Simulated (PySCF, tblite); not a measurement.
# C₄H₈GeN₂O: geometry, infrared bands and NMR shifts

Aim: predict the infrared bands and NMR shifts of C₄H₈GeN₂O (`C=N/C(C)=N\[C](=O)[GeH3]`).

Programs: tblite 0.8.0 and PySCF 2.14.0, with density-fitted response routines of our own. Each step states its level of theory. These are calculated values for one molecule in the gas phase, unless marked as measured. Atoms count from 0, in the outputs and in this text.

## Step 1: Starting geometry

16 atoms, charge 0, multiplicity 1; geometry from: force field or distance geometry start.

Bonds of the start (Å): C0–N1 1.28, N1–C2 1.45, C2–C3 1.50, C2–N4 1.29, N4–C5 1.44, C5–O6 1.26, C5–Ge7 1.92, C0–H8 1.08, C0–H9 1.09, C3–H10 1.12, C3–H11 1.11, C3–H12 1.10, Ge7–H13 1.55, Ge7–H14 1.55, Ge7–H15 1.55.

## Step 2: Optimising the geometry with GFN2-xTB

Job settings and geometry (Å):

```
{"job": {"kind": "relax", "xc": "GFN2-xTB", "basis": "xTB"}, "charge": 0, "multiplicity": 1}
C     -2.209400     1.838000    -0.491400
N     -1.058300     1.282200    -0.407700
C     -0.798800    -0.050700     0.112200
C     -1.935000    -0.909500     0.580200
N      0.401500    -0.526400     0.167300
C      1.603800     0.138600    -0.248000
O      1.601200     1.326400    -0.679500
Ge     3.287500    -0.774700    -0.066500
H     -2.288400     2.840700    -0.885800
H     -3.128400     1.335800    -0.177500
H     -1.557100    -1.901300     0.940900
H     -2.462400    -0.423800     1.433500
H     -2.654500    -1.095200    -0.231000
H      4.268100    -0.276100    -1.161100
H      3.049700    -2.293900    -0.243000
H      3.872900    -0.501200     1.345900
```

On the command line:

```bash
$ OMP_NUM_THREADS=1 python probes_run.py task.json out
```

One launch serves the whole session: the jobs run in the order shown.

The program printed:

```text
step      E/eV     max force
  0    -663.58833    4.498
  1    -663.77789    4.061
  2    -663.90509    0.635
  3    -663.94064    0.501
  4    -663.98841    0.638
  5    -664.00489    0.509
  6    -664.02678    0.414
  7    -664.03602    0.248
  8    -664.03969    0.150
  9    -664.04301    0.156
 10    -664.04558    0.131
 11    -664.04766    0.130
 12    -664.04943    0.127
 13    -664.05148    0.110
 14    -664.05450    0.172
 15    -664.05970    0.218
 16    -664.06924    0.421
 17    -664.08143    0.739
 18    -664.09942    0.661
 19    -664.15401    0.509
 20    -664.17587    0.496
 21    -664.20301    1.080
 22    -664.22397    0.732
 23    -664.26171    0.394
 24    -664.28761    0.303
 25    -664.31553    0.434
 26    -664.33805    0.366
 27    -664.36355    0.321
 28    -664.38762    0.322
 29    -664.41013    0.395
 30    -664.42901    0.374
 31    -664.44483    0.319
 32    -664.46280    0.400
 33    -664.47630    0.406
 34    -664.49728    0.373
 35    -664.51681    0.335
 36    -664.53658    0.354
 37    -664.55188    0.245
 38    -664.55614    0.421
 39    -664.56262    0.340
 40    -664.56882    0.198
 41    -664.57208    0.147
 42    -664.57626    0.142
 43    -664.57962    0.198
 44    -664.58462    0.207
 45    -664.58974    0.161
 46    -664.59513    0.157
 47    -664.60069    0.178
 48    -664.60686    0.175
 49    -664.61258    0.220
 50    -664.61714    0.249
 51    -664.62132    0.173
 52    -664.62674    0.179
 53    -664.63680    0.205
 54    -664.64348    0.274
 55    -664.64923    0.152
 56    -664.65255    0.132
 57    -664.65605    0.245
 58    -664.65955    0.192
 59    -664.66404    0.144
 60    -664.66835    0.142
 61    -664.67201    0.152
 62    -664.67580    0.147
 63    -664.67901    0.166
 64    -664.68234    0.191
 65    -664.68685    0.221
 66    -664.69354    0.224
 67    -664.70159    0.211
 68    -664.70783    0.318
 69    -664.69684    1.025
 70    -664.71268    0.120
 71    -664.71387    0.097
 72    -664.71635    0.099
 73    -664.71888    0.142
 74    -664.72116    0.152
 75    -664.72392    0.137
 76    -664.72655    0.116
 77    -664.72967    0.113
 78    -664.73328    0.111
 79    -664.73669    0.154
 80    -664.73898    0.128
 81    -664.74033    0.108
 82    -664.74081    0.325
 83    -664.74243    0.152
 84    -664.74396    0.068
 85    -664.74590    0.067
 86    -664.74651    0.038
 87    -664.74668    0.030
 88    -664.74692    0.031
 89    -664.74705    0.037
 90    -664.74729    0.042
 91    -664.74749    0.043
 92    -664.74768    0.040
 93    -664.74788    0.039
 94    -664.74814    0.044
 95    -664.74843    0.045
 96    -664.74867    0.038
 97    -664.74884    0.026
 98    -664.74896    0.026
 99    -664.74910    0.034
100    -664.74929    0.044
101    -664.74953    0.047
102    -664.74983    0.060
103    -664.75012    0.057
104    -664.75039    0.052
105    -664.75062    0.052
106    -664.75077    0.036
107    -664.75085    0.019
108    -664.75089    0.019
109    -664.75094    0.023
110    -664.75100    0.027
111    -664.75108    0.027
112    -664.75114    0.021
113    -664.75119    0.017
114    -664.75123    0.016
115    -664.75127    0.014
116    -664.75131    0.014
117    -664.75133    0.015
118    -664.75135    0.014
119    -664.75138    0.013
120    -664.75142    0.016
121    -664.75149    0.025
122    -664.75158    0.025
123    -664.75166    0.022
124    -664.75171    0.017
125    -664.75174    0.016
126    -664.75177    0.016
127    -664.75182    0.022
128    -664.75190    0.027
129    -664.75199    0.028
130    -664.75207    0.020
131    -664.75212    0.018
132    -664.75216    0.018
133    -664.75219    0.022
134    -664.75225    0.028
135    -664.75233    0.031
136    -664.75243    0.034
137    -664.75255    0.038
138    -664.75271    0.042
139    -664.75295    0.051
140    -664.75332    0.052
141    -664.75374    0.047
142    -664.75404    0.046
143    -664.75383    0.062
144    -664.75423    0.019
145    -664.75427    0.019
146    -664.75437    0.013
147    -664.75440    0.015
148    -664.75443    0.009
```

Relaxation path: (not every step is listed)

```
step  energy from step 0 (eV)  largest force (eV/Å)
   0                   0.0000                4.4979
   1                  -0.1896                4.0613
   2                  -0.3168                0.6349
   3                  -0.3523                0.5007
   4                  -0.4001                0.6381
   5                  -0.4166                0.5093
   6                  -0.4384                0.4143
   7                  -0.4477                0.2483
   8                  -0.4514                0.1505
  21                  -0.6147                1.0802
  34                  -0.9090                0.3733
  47                  -1.0124                0.1777
  60                  -1.0800                0.1420
  73                  -1.1305                0.1420
  86                  -1.1582                0.0377
  99                  -1.1608                0.0343
 112                  -1.1628                0.0214
 125                  -1.1634                0.0156
 138                  -1.1644                0.0425
 143                  -1.1655                0.0624
 144                  -1.1659                0.0192
 145                  -1.1659                0.0187
 146                  -1.1660                0.0127
 147                  -1.1661                0.0146
 148                  -1.1661                0.0085
```

Distances of close pairs at the start and the end, largest changes first:

```
   bond  before (Å)  after (Å)  change (Å)
  N1–C2       1.454      1.352      -0.102
  N4–C5       1.435      1.359      -0.076
 C5–Ge7       1.924      1.986      +0.062
Ge7–H15       1.553      1.495      -0.059
Ge7–H13       1.552      1.495      -0.057
Ge7–H14       1.548      1.496      -0.052
  C5–O6       1.264      1.212      -0.051
 C3–H10       1.121      1.085      -0.036
```

The next job starts from the end point, and lists it.

## Step 3: Vibrational analysis with GFN2-xTB

Job settings and geometry (Å):

```
{"job": {"kind": "ir", "xc": "GFN2-xTB", "basis": "xTB"}, "charge": 0, "multiplicity": 1}
C     -1.433080     1.772478    -0.831036
N     -1.419774     0.526524    -0.714349
C     -0.991163    -0.280034     0.281968
C     -1.971670    -1.264491     0.825952
N      0.256106    -0.380196     0.570022
C      1.208025     0.506373     0.175488
O      1.122454     1.713359     0.250594
Ge     2.864982    -0.470253    -0.321334
H     -1.637082     2.192359    -1.807826
H     -1.280316     2.465814    -0.005496
H     -1.480911    -1.892975     1.562104
H     -2.806868    -0.737122     1.283871
H     -2.363012    -1.880823     0.018667
H      3.874748     0.416190    -0.976165
H      2.559654    -1.621546    -1.226880
H      3.490308    -1.056713     0.903010
```

The program printed:

```text
mode    cm-1     km/mol
  1      48.8      2.45
  2      57.9      1.42
  3      75.1      1.49
  4      81.8      7.25
  5      88.7      1.48
  6     166.8      1.89
  7     211.5      7.59
  8     219.0     22.42
  9     322.1     36.95
 10     335.1      6.99
 11     369.2     20.56
 12     410.7     49.20
 13     489.8     76.89
 14     545.8     23.81
 15     616.2     23.75
 16     676.1     76.22
 17     730.8    585.94
 18     809.3     14.31
 19     837.9    111.04
 20     858.8     63.79
 21     879.6     51.25
 22     969.7      9.28
 23     983.7     26.42
 24    1009.6     21.04
 25    1122.2     30.17
 26    1169.3     20.95
 27    1258.3    117.28
 28    1375.3     25.25
 29    1422.7     12.94
 30    1446.2     26.94
 31    1448.5     15.37
 32    1615.2    492.74
 33    1675.4    246.86
 34    1780.2     91.37
 35    1973.5    114.41
 36    2066.0    468.19
 37    2074.4    462.62
 38    2962.4     21.31
 39    3018.9      6.96
 40    3028.0      6.22
 41    3044.0     11.90
 42    3072.0      6.45
```

The strongest bands and the atoms that carry them (share of the mass-weighted mode):

```
cm⁻¹  km/mol                                  atoms
 731   585.9  H13 29 %, H15 24 %, H14 24 %, C5 10 %
 838   111.0           H13 47 %, H14 33 %, H15 16 %
1258   117.3                                C2 64 %
1615   492.7                       C2 54 %, N4 40 %
1675   246.9                       C5 58 %, O6 38 %
1974   114.4           H14 39 %, H13 31 %, H15 29 %
2066   468.2                     H14 53 %, H15 41 %
2074   462.6                     H13 63 %, H15 28 %
```

## Step 4: Nuclear shieldings: PBE0/pcSseg-1

Settings changed since step 3:

```diff
@@ -1,2 +1,2 @@
-{"job": {"kind": "ir", "xc": "GFN2-xTB", "basis": "xTB"}, "charge": 0, "multiplicity": 1}
+{"job": {"kind": "nmr", "xc": "PBE0", "basis": "pcSseg-1"}, "charge": 0, "multiplicity": 1}
 C     -1.433080     1.772478    -0.831036
```

With the program's defaults for keys left out, this is: GIAO PBE0/pcSseg-1 NMR shielding, non-relativistic, gas phase.

The program printed:

```text
coarse grid: 63336 points
cycle   1  E = -2417.8292341108  dE =  6.341e-01  |g| = 1.165e+00  |ddm| = 3.770e+00
cycle   2  E = -2417.3129954289  dE =  5.162e-01  |g| = 1.941e+00  |ddm| = 2.015e+00
cycle   3  E = -2417.9637861930  dE = -6.508e-01  |g| = 4.600e-01  |ddm| = 1.704e+00
cycle   4  E = -2418.0006814067  dE = -3.690e-02  |g| = 1.284e-01  |ddm| = 3.698e-01
cycle   5  E = -2418.0029396456  dE = -2.258e-03  |g| = 6.428e-02  |ddm| = 1.259e-01
cycle   6  E = -2418.0038055889  dE = -8.659e-04  |g| = 1.261e-02  |ddm| = 5.314e-02
cycle   7  E = -2418.0038300197  dE = -2.443e-05  |g| = 6.639e-03  |ddm| = 1.429e-02
cycle   8  E = -2418.0038394651  dE = -9.445e-06  |g| = 1.366e-03  |ddm| = 4.897e-03
final grid: 134040 points
cycle   9  E = -2418.0038315083  dE =  5.790e-07  |g| = 2.375e-03  |ddm| = 3.193e-03
cycle  10  E = -2418.0038284955  dE =  3.013e-06  |g| = 4.665e-03  |ddm| = 4.152e-03
cycle  11  E = -2418.0038324860  dE = -3.991e-06  |g| = 4.920e-04  |ddm| = 2.960e-03
cycle  12  E = -2418.0038325342  dE = -4.817e-08  |g| = 6.381e-05  |ddm| = 3.977e-04
cycle  13  E = -2418.0038325349  dE = -7.881e-10  |g| = 2.214e-05  |ddm| = 6.132e-05
converged SCF energy = -2418.0038325349

GIAO shielding tensors (ppm)
atom      isotropic    diamagn.    paramagn.     s11        s22        s33       span
  0 C       30.674     255.254    -224.581    -40.997     -2.685    135.704    176.701
  1 N     -110.913     336.281    -447.194   -364.352   -114.908    146.521    510.873
  2 C       22.429     255.957    -233.528    -32.761    -13.656    113.705    146.466
  3 C      160.554     247.434     -86.880    142.268    151.474    187.921     45.653
  4 N      -38.554     336.768    -375.322   -146.537    -74.883    105.758    252.295
  5 C      -11.125     251.475    -262.600    -86.348    -28.327     81.300    167.648
  6 O     -305.767     405.945    -711.711   -846.831   -299.803    229.335   1076.166
  7 Ge    1609.504    2754.453   -1144.949   1506.634   1622.049   1699.830    193.196
  8 H       24.618      29.758      -5.140     23.097     24.884     25.872      2.775
  9 H       24.032      31.859      -7.827     21.263     24.479     26.353      5.090
 10 H       29.716      29.275       0.441     25.908     28.678     34.562      8.654
 11 H       29.850      28.049       1.802     26.327     28.227     34.998      8.671
 12 H       28.857      28.112       0.744     25.949     26.913     33.707      7.758
 13 H       28.190      28.448      -0.257     21.512     23.145     39.915     18.403
 14 H       27.761      29.093      -1.332     21.208     23.909     38.167     16.959
 15 H       27.639      28.508      -0.869     21.540     22.998     38.380     16.839
```

It took 55 s on 1 thread of Arm Neoverse N1, shared host; peak memory 1 GiB.

Shifts follow as δ = σ(reference) − σ, with reference shieldings (ppm) from runs at the same level and on the same kind of geometry: ¹H TMS 31.72, ¹³C TMS 186.9, ¹⁵N NH3 267.7, ¹⁷O H2O 336.1, ⁷³Ge GeMe4 1331. The references are single molecules in the gas phase, so shifts against H2O, NH3, PH3, H3PO4 or CFCl3 are not on the usual liquid scales and can be off by tens of ppm. Atoms listed in one row are averaged.

```
        atoms                          environment  σ (ppm)  δ (ppm)
           C5                      carbonyl carbon    -11.1    198.0
           C2                           C=N carbon     22.4    164.5
           C0                           C=N carbon     30.7    156.3
           C3                        methyl carbon    160.6     26.4
           H9             hydrogen on a C=N carbon    24.03     7.69
           H8             hydrogen on a C=N carbon    24.62     7.10
H13, H14, H15  hydrogen on a germanium bonded to C    27.86     3.85
H10, H11, H12          hydrogen on a methyl carbon    29.47     2.24
           N1                       imine nitrogen   -110.9    378.6
           N4                       imine nitrogen    -38.6    306.3
           O6           amide-type carbonyl oxygen   -305.8    641.8
          Ge7           germanium bonded to C, 3 H     1610     -279
```

The run also stored atomic charges by several schemes (e):

```
atoms  Mulliken    IAO  Hirshfeld  ESP fit
   C0      0.09  -0.06       0.05     0.15
   N1     -0.42  -0.24      -0.12    -0.55
   C2      0.24   0.30       0.16     0.89
   C3     -0.18  -0.44      -0.12    -0.60
   N4     -0.46  -0.36      -0.18    -0.79
   C5      0.17   0.24       0.09     0.76
   O6     -0.40  -0.44      -0.25    -0.54
  Ge7      0.31   0.43       0.28     0.03
```

Mayer bond orders: C0–N1 1.88, N1–C2 1.12, C2–C3 1.02, C2–N4 1.68, N4–C5 1.07, C5–O6 1.85, C5–Ge7 0.79.

## Step 5: Summary of results

| quantity | value |
| --- | --- |
| strongest single infrared mode (GFN2-xTB) | 731 cm⁻¹, 586 km/mol |
| zero-point energy (GFN2-xTB) | 67.7 kcal/mol |
| ¹³C shifts against TMS (PBE0/pcSseg-1) | 198.0, 164.5, 156.3, 26.4 ppm |
| ¹H shifts against TMS (PBE0/pcSseg-1, means over atoms taken as alike) | 7.69, 7.10, 3.85, 2.24 ppm |
| ¹⁵N shifts against NH3 (PBE0/pcSseg-1) | 378.6, 306.3 ppm |
| ¹⁷O shifts against H2O (PBE0/pcSseg-1) | 641.8 ppm |
| ⁷³Ge shifts against GeMe4 (PBE0/pcSseg-1) | -279 ppm |

What this shows: Over 148 steps the energy fell by 1.166 eV; of the close pairs, N1–C2 changed most, 1.454 to 1.352 Å. No mode is imaginary among the 42: a minimum at this level. The strongest single mode, at 731 cm⁻¹, moves mainly H13, H15 and H14. Unscaled tight-binding wavenumbers are off by several per cent, some by more. Its intensities can rank the bands wrongly. At PBE0/pcSseg-1: The largest span, 1076 ppm, is at O6, where the paramagnetic term is -712 ppm. Spin-orbit coupling is left out, which matters for shieldings and couplings at and beside the heavy atoms.
